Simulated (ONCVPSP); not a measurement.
# Te: generating and testing an ONCV potential

Task: generate the file, and judge it by its errors in other configurations, its logarithmic derivatives, its ghosts and its cutoff.

Program: ONCVPSP 4.0.1.1 (patched build). Reference atom: LDA (Perdew-Wang 92), scalar-relativistic, spherical and spin-unpolarised. All values are calculated.

## (1) Settings

Typed settings, in words:

* element: tellurium (Te, Z = 52)
* type: optimised norm-conserving Vanderbilt (ONCV)
* frozen core: [Kr] 4d10
* valence charge: 6
* reference configuration: 5s2 5p4
* partial waves: 5s: rc 1.45 bohr, ncon 3, nbas 7, qcut 4.6 1/bohr, 2 projectors, debl 0.5 Ha; 5p: rc 2.05 bohr, ncon 3, nbas 6, qcut 4.3 1/bohr, 3 projectors, debl 2.9 Ha; d scattering state at 0.11 Ha: rc 2.20 bohr, ncon 4, nbas 8, qcut 5.2 1/bohr, 2 projectors, debl 3.9 Ha
* local potential: polynomial inside 1.10 bohr (lpopt 5, dvloc0 2 Ha)
* core correction: not asked for

## (2) Generating the potential

Contents of Te.dat:

```
# ATOM AND REFERENCE CONFIGURATION
# atsym  z   nc   nv     iexc    psfile
  Te 52.00    9    2  -001012      upf
#
#   n    l    f
    1    0    2.00
    2    0    2.00
    2    1    6.00
    3    0    2.00
    3    1    6.00
    3    2   10.00
    4    0    2.00
    4    1    6.00
    4    2   10.00
    5    0    2.00
    5    1    4.00
#
# PSEUDOPOTENTIAL AND OPTIMIZATION
# lmax
    2
#
#   l,   rc,      ep,       ncon, nbas, qcut
    0    1.45    0.00    3    7    4.60
    1    2.05    0.00    3    6    4.30
    2    2.20    0.11    4    8    5.20
#
# LOCAL POTENTIAL
# lloc, lpopt,  rc(5),   dvloc0
    4    5    1.10    2.00
#
# VANDERBILT-KLEINMAN-BYLANDER PROJECTORs
# l, nproj, debl
    0    2    0.50
    1    3    2.90
    2    2    3.90
#
# MODEL CORE CHARGE
# icmod, fcfact, rcfact
    0    0.00    0.00
#
# LOG DERIVATIVE ANALYSIS
# epsh1, epsh2, depsh
   -2.00    5.00    0.02
#
# OUTPUT GRID
# rlmax, drl
    6.00    0.01
#
# TEST CONFIGURATIONS
# ncnf
    4
# nvcnf
#   n    l    f
    2
    5    0    2.00
    5    1    3.00
#
    2
    5    0    2.00
    5    1    2.00
#
    2
    5    0    2.00
    5    1    1.00
#
    2
    5    0    1.00
    5    1    5.00
#
```

On the command line:

```bash
$ oncvpsp.x < Te.dat > Te.out
```

What the program wrote to Te.out (without the consistency checks and plot data):

```text
ONCVPSP  (Optimized Norm-Conservinng Vanderbilt PSeudopotential)
scalar-relativistic version 4.0.1.1, modified

#   n    l    f        energy (Ha)
    1    0    2.00    -1.1610376E+03
    2    0    2.00    -1.7808037E+02
    2    1    6.00    -1.5995325E+02
    3    0    2.00    -3.5419676E+01
    3    1    6.00    -2.9526763E+01
    3    2   10.00    -2.0590506E+01
    4    0    2.00    -6.0267154E+00
    4    1    6.00    -4.1966587E+00
    4    2   10.00    -1.5324685E+00
    5    0    2.00    -5.6438189E-01
    5    1    4.00    -2.2457914E-01

Reference configufation results
  iterations    25
  all-electron total energy (Ha)   -6.78884863D+03

Begin loop to  construct optimized pseudo wave functions
and semi-local pseudopoentials for all angular momenta

WARNING wellstate: negative energy specified for n= 6 l=  0
WARNING scattering state with energy  0.25000000
WARNING will be used for the first projector

   Wellstate for l =  0  n =  6
     eigenvalue =   0.2500
     asymptotic potential =   0.7500
     half-point radius =  5.5311

Calculating optimized projector #   1

 for l=   0

    Fraction of norm inside rc  0.173789
    Optimizing pswf for qcut=   4.60 a_B^-1,  ecut=  10.59 Ha
    Residual kinetic energy error=  4.70D-03 Ha

    Energy error per electron        Cutoff
         Ha          eV             Ha
         0.01000     0.27211        5.54
         0.00100     0.02721       49.26
         0.00010     0.00272       78.13
         0.00001     0.00027      132.15

Calculating optimized projector #   2

 for l=   0

    Fraction of norm inside rc  0.057692
    Optimizing pswf for qcut=   4.60 a_B^-1,  ecut=  10.59 Ha
    Residual kinetic energy error=  7.36D-04 Ha

    Energy error per electron        Cutoff
         Ha          eV             Ha
         0.01000     0.27211        5.19
         0.00100     0.02721        7.94
         0.00010     0.00272       92.33
         0.00001     0.00027      113.00

   Wellstate for l =  1  n =  7
     eigenvalue =   2.6754
     asymptotic potential =   3.1754
     half-point radius =  3.7164

   Wellstate for l =  1  n =  8
     eigenvalue =   5.5754
     asymptotic potential =   6.0754
     half-point radius =  3.4811

Calculating optimized projector #   1

 for l=   1

    Fraction of norm inside rc  0.300235
    Optimizing pswf for qcut=   4.31 a_B^-1,  ecut=   9.28 Ha
    Residual kinetic energy error=  1.15D-04 Ha

    Energy error per electron        Cutoff
         Ha          eV             Ha
         0.01000     0.27211        3.44
         0.00100     0.02721        7.14
         0.00010     0.00272        9.68
         0.00001     0.00027       25.13

Calculating optimized projector #   2

 for l=   1

    Fraction of norm inside rc  0.125844
    Optimizing pswf for qcut=   4.31 a_B^-1,  ecut=   9.28 Ha
    Residual kinetic energy error=  2.15D-03 Ha

    Energy error per electron        Cutoff
         Ha          eV             Ha
         0.01000     0.27211        8.04
         0.00100     0.02721        9.89
         0.00010     0.00272       20.89
         0.00001     0.00027       37.21

Calculating optimized projector #   3

 for l=   1

    Fraction of norm inside rc  0.125050
    Optimizing pswf for qcut=   4.31 a_B^-1,  ecut=   9.28 Ha
    Residual kinetic energy error=  9.01D-02 Ha

    Energy error per electron        Cutoff
         Ha          eV             Ha
         0.01000     0.27211       13.62
         0.00100     0.02721       31.60
         0.00010     0.00272       54.33
         0.00001     0.00027      100.55

   Wellstate for l =  2  n =  5
     eigenvalue =   0.1100
     asymptotic potential =   0.6100
     half-point radius =  8.9755

   Wellstate for l =  2  n =  7
     eigenvalue =   4.0100
     asymptotic potential =   4.5100
     half-point radius =  3.4772

Calculating optimized projector #   1

 for l=   2

    Fraction of norm inside rc  0.054263
    Optimizing pswf for qcut=   5.20 a_B^-1,  ecut=  13.50 Ha
    Residual kinetic energy error=  1.17D-04 Ha

    Energy error per electron        Cutoff
         Ha          eV             Ha
         0.01000     0.27211        1.88
         0.00100     0.02721        9.90
         0.00010     0.00272       14.55
         0.00001     0.00027       46.30

Calculating optimized projector #   2

 for l=   2

    Fraction of norm inside rc  0.171348
    Optimizing pswf for qcut=   5.20 a_B^-1,  ecut=  13.50 Ha
    Residual kinetic energy error=  1.02D-01 Ha

    Energy error per electron        Cutoff
         Ha          eV             Ha
         0.01000     0.27211       56.27
         0.00100     0.02721       65.87
         0.00010     0.00272       89.49

Construct Vanderbilt / Kleinmman-Bylander projectors

B matrix Hermiticity error, ll=   0
   1   2    4.8258E-05

  Orthonormal projector coefficients  2.6643E+01  6.4066E+00

B matrix Hermiticity error, ll=   1
   1   2   -1.9315E-04
   1   3    2.8316E-04
   2   3    2.1398E-04

  Orthonormal projector coefficients  1.1375E+01  2.6294E+00  3.4268E-01

B matrix Hermiticity error, ll=   2
   1   2   -1.2438E-04

  Orthonormal projector coefficients  8.0143E+00  1.2817E+00

Pseudoatom total energy   -8.113211

Diagnostic tests using Vanderbilt-Kleinman-Bylander pseudopotentials
  1 or more projectors used as specified by nproj input data

   l    rcore       rmatch      e in        delta e   norm test  slope test

   0   1.4565997   1.5008252  -0.5643819  -0.0000783   0.9999531   1.0003002
run_diag: lschvkbbe ERROR   2   1   0  60  2.50000007E-01  1.75000006E-01
   0   1.4565997   1.5008252   0.2500000  -0.0750000   0.0059894   0.0017728

   1   2.0607395   2.1233080  -0.2245791   0.0000089   1.0000368   0.9990704
   1   2.0607395   2.1233080   2.6754209  -0.0000476   1.0002991   1.0002991
   1   2.0607395   2.1233080   5.5754209   0.0005349   1.0000346   1.0000346

   2   2.2009029   2.2677271   0.1100000   0.0000057   1.0000728   1.0000728
   2   2.2009029   2.2677271   4.0100000   0.0000417   1.0004403   1.0004403

 Testing for bound ghosts
   n   l    E NL Schr. Eq   E Basis Diag.   E Cutoff

       0                       -4.815140    122.11  WARNING - GHOST(-)
   1   0       -0.564460       -0.547352    122.11

   2   1       -0.224570       -0.218469     51.94

 Testing for highly-localized positive-energy ghosts
       l    <radius>/rc     E Basis Diag.   E Cutoff

       0        0.505564       15.351948    122.11  WARNING - GHOST(+)

       1        0.267579        5.355628     51.94  WARNING - GHOST(+)

       2        0.523003        4.596276     70.41  WARNING - GHOST(+)

Test configuration 0

   n   l     f        eae           eps        diff
   1   0  2.0000-1161.03756277
   2   0  2.0000 -178.08037314
   2   1  6.0000 -159.95325207
   3   0  2.0000  -35.41967579
   3   1  6.0000  -29.52676293
   3   2 10.0000  -20.59050611
   4   0  2.0000   -6.02671542
   4   1  6.0000   -4.19665867
   4   2 10.0000   -1.53246850
   5   0  2.0000   -0.56438189   -0.56446014   -7.83D-05
   5   1  4.0000   -0.22457914   -0.22457020    8.94D-06

    Total energies and differences
      AE_ref= -6.78884863D+03  AE_tst= -6.78884863D+03  dif=  0.00D+00
      PS_ref= -8.11321130D+00  PS_tst= -8.11321130D+00  dif=  3.55D-15
      PSP excitation error= -3.55D-15

Test configuration 1

   n   l     f        eae           eps        diff
   1   0  2.0000-1161.37528791
   2   0  2.0000 -178.41636732
   2   1  6.0000 -160.28946660
   3   0  2.0000  -35.75500096
   3   1  6.0000  -29.86210869
   3   2 10.0000  -20.92583280
   4   0  2.0000   -6.36065536
   4   1  6.0000   -4.53038053
   4   2 10.0000   -1.86502905
   5   0  2.0000   -0.87217032   -0.87195380    2.17D-04
   5   1  3.0000   -0.51048183   -0.51019747    2.84D-04

    Total energies and differences
      AE_ref= -6.78884863D+03  AE_tst= -6.78848445D+03  dif=  3.64D-01
      PS_ref= -8.11321130D+00  PS_tst= -7.74905203D+00  dif=  3.64D-01
      PSP excitation error=  1.98D-05

Test configuration 2

   n   l     f        eae           eps        diff
   1   0  2.0000-1161.76547374
   2   0  2.0000 -178.80329704
   2   1  6.0000 -160.67679536
   3   0  2.0000  -36.14057759
   3   1  6.0000  -30.24772134
   3   2 10.0000  -21.31142808
   4   0  2.0000   -6.74328311
   4   1  6.0000   -4.91253189
   4   2 10.0000   -2.24495376
   5   0  2.0000   -1.21529750   -1.21403673    1.26D-03
   5   1  2.0000   -0.83006381   -0.82890856    1.16D-03

    Total energies and differences
      AE_ref= -6.78884863D+03  AE_tst= -6.78781678D+03  dif=  1.03D+00
      PS_ref= -8.11321130D+00  PS_tst= -7.08185172D+00  dif=  1.03D+00
      PSP excitation error=  4.89D-04

Test configuration 3

   n   l     f        eae           eps        diff
   1   0  2.0000-1162.19984462
   2   0  2.0000 -179.23271063
   2   1  6.0000 -161.10680634
   3   0  2.0000  -36.56783323
   3   1  6.0000  -30.67503008
   3   2 10.0000  -21.73872791
   4   0  2.0000   -7.16574582
   4   1  6.0000   -5.33420822
   4   2 10.0000   -2.66321378
   5   0  2.0000   -1.58529769   -1.58131503    3.98D-03
   5   1  1.0000   -1.17541939   -1.17201149    3.41D-03

    Total energies and differences
      AE_ref= -6.78884863D+03  AE_tst= -6.78681619D+03  dif=  2.03D+00
      PS_ref= -8.11321130D+00  PS_tst= -6.08311041D+00  dif=  2.03D+00
      PSP excitation error=  2.34D-03

Test configuration 4

   n   l     f        eae           eps        diff
   1   0  2.0000-1161.08962115
   2   0  2.0000 -178.13184347
   2   1  6.0000 -160.00448904
   3   0  2.0000  -35.47186302
   3   1  6.0000  -29.57889695
   3   2 10.0000  -20.64258140
   4   0  2.0000   -6.07801363
   4   1  6.0000   -4.24755510
   4   2 10.0000   -1.58142984
   5   0  1.0000   -0.59226123   -0.59189763    3.64D-04
   5   1  5.0000   -0.24448928   -0.24447386    1.54D-05

    Total energies and differences
      AE_ref= -6.78884863D+03  AE_tst= -6.78850481D+03  dif=  3.44D-01
      PS_ref= -8.11321130D+00  PS_tst= -7.76949330D+00  dif=  3.44D-01
      PSP excitation error=  9.82D-05
```

Run time: 5.3 s. Hardware: 1 thread of Neoverse-N1, shared host.

The projector energies used in the s channel were -0.564, 0.250 Ha; the program set a typed value aside.

Partial waves on a coarse radial grid (AE all-electron, PS pseudo):

```csv
r (bohr),5s AE,5s PS,5p AE,5p PS
0.110,-0.1153,0.0111,-0.0388,0.0021
0.220,0.2564,0.0290,0.1994,0.0086
0.330,0.1132,0.0545,0.0863,0.0202
0.440,-0.2023,0.0854,-0.1357,0.0378
0.550,-0.3844,0.1237,-0.2817,0.0623
0.660,-0.3837,0.1752,-0.3131,0.0944
0.770,-0.2543,0.2408,-0.2547,0.1343
0.880,-0.0632,0.3131,-0.1439,0.1815
0.990,0.1403,0.3838,-0.0110,0.2350
1.100,0.3276,0.4538,0.1238,0.2935
1.210,0.4848,0.5305,0.2488,0.3549
1.320,0.6073,0.6154,0.3582,0.4171
1.430,0.6963,0.6964,0.4500,0.4776
1.540,0.7551,0.7551,0.5239,0.5336
1.650,0.7884,0.7884,0.5811,0.5827
1.760,0.8008,0.8008,0.6234,0.6226
1.870,0.7967,0.7967,0.6526,0.6520
1.980,0.7800,0.7799,0.6707,0.6706
2.090,0.7539,0.7538,0.6793,0.6793
2.200,0.7211,0.7211,0.6801,0.6801
2.310,0.6839,0.6839,0.6746,0.6746
2.420,0.6440,0.6440,0.6640,0.6640
2.530,0.6029,0.6028,0.6493,0.6493
2.640,0.5615,0.5614,0.6316,0.6315
2.750,0.5207,0.5206,0.6114,0.6114
2.860,0.4810,0.4810,0.5896,0.5896
```

## (3) The configuration tests of the same run

Energies count from the reference configuration 5s2 5p4; the error is all-electron less pseudo.

```csv
valence configuration,charge,ΔE all-electron (eV),error AE − PS (meV)
5s2 5p3,+1,9.910,+0.5
5s2 5p2,+2,28.078,+13
5s2 5p1,+3,55.306,+64
5s1 5p5,0,9.356,+2.7
```

## (4) Logarithmic derivatives

Taken from the files of the generation run. The phase is arctan(r·R′/R) of the radial function R, unwrapped, with energies in Ha. A pole is an energy at which the radial function vanishes at the test radius. The pseudo phase is shifted by a multiple of π to meet the all-electron one at the reference energy. Levels narrower than the energy grid can be missing from the poles. The last column is the largest difference on the grid between −0.5 and +0.5 Ha.

```tsv
channel	radius (bohr)	reference (Ha)	poles AE	poles PS	window around the reference with phases within 0.05 rad (Ha)	largest difference near zero (rad)
s	1.47	-0.56	none	none	the whole range	0.000
p	2.09	-0.22	1.79	1.79	the whole range	0.000
d	2.23	0.11	-1.48, 2.73	2.55, 4.63	-0.9 to 0.7	0.015
```

Phases (rad) along the scan:

```csv
E (Ha),d AE,d PS,s AE,s PS
-1.98,1.202,-1.833,0.971,0.973
-1.62,0.126,-1.863,0.853,0.854
-1.26,-1.795,-1.904,0.685,0.685
-0.90,-1.917,-1.965,0.443,0.443
-0.54,-2.040,-2.064,0.113,0.112
-0.18,-2.245,-2.253,-0.266,-0.266
0.18,-2.693,-2.694,-0.602,-0.602
0.54,-3.530,-3.568,-0.850,-0.850
0.90,-4.127,-4.177,-1.021,-1.021
1.26,-4.389,-4.431,-1.141,-1.141
1.62,-4.522,-4.557,-1.228,-1.227
1.98,-4.603,-4.633,-1.293,-1.292
2.34,-4.662,-4.687,-1.343,-1.342
2.70,-4.708,-4.730,-1.384,-1.382
3.06,-4.751,-4.767,-1.418,-1.415
3.42,-4.794,-4.805,-1.446,-1.443
3.78,-4.845,-4.848,-1.470,-1.467
4.14,-4.915,-4.918,-1.492,-1.487
4.50,-5.032,-6.165,-1.511,-1.505
4.86,-5.299,-8.020,-1.528,-1.522
```

## (5) Plane-wave cutoff and ghosts

From the same output: the cutoffs (Ha) at which the residual kinetic energy of the hardest occupied pseudo-wave falls to 1 and 0.1 mHa per electron are 49 Ha and 78 Ha.

The program's own ghost test: GHOST(-) flagged for s at -131.0 eV; GHOST(+) flagged for s at 417.7 eV, p at 145.7 eV, d at 125.1 eV.

Cutoff (Ha) at which the first wave of each channel reaches a given error (Ha per electron):

```csv
error,s,p,d
1.0e-02,5.5,3.4,1.9
3.2e-03,19.2,5.9,7.0
1.0e-03,49.3,7.1,9.9
3.2e-04,71.3,8.3,11.8
1.0e-04,78.1,9.7,14.6
3.2e-05,94.5,17.0,36.0
1.0e-05,132.2,25.1,46.3
```

## (6) Results

| quantity | value |
| --- | --- |
| cutoffs for 1 and 0.1 mHa per electron, occupied waves | 49 Ha and 78 Ha |
| bound ghosts | s at -131.03 eV |
| GHOST(+) flags | s at 418 eV, p at 146 eV, d at 125 eV |
| largest test error (AE − PS) | +64 meV, for 5s2 5p1 |
| largest phase difference near zero energy, channels read | 0.015 rad |
| projector energies reset by the program | s: -0.564, 0.250 Ha |

What this shows: It has a bound ghost (s), a state that the atom doesn't have, and that rules the file out. The worst unpolarised test, 5s2 5p1, is off by 64 meV on 55.3 eV; by total energies transferability rates as fair. That test lies far up in energy; among those under 40 eV, nearer to bonding, the largest error is 13 meV. It counts as hard, with 49 Ha needed at the looser tolerance. At the looser tolerance the 5s wave is the slowest; 5p needs 7 Ha. Near zero energy the phases of the channels with partial waves agree within 0.015 rad. The program also flags highly localised states, GHOST(+) (s, p, d). These are tests on the free atom; a crystal test is still owed.
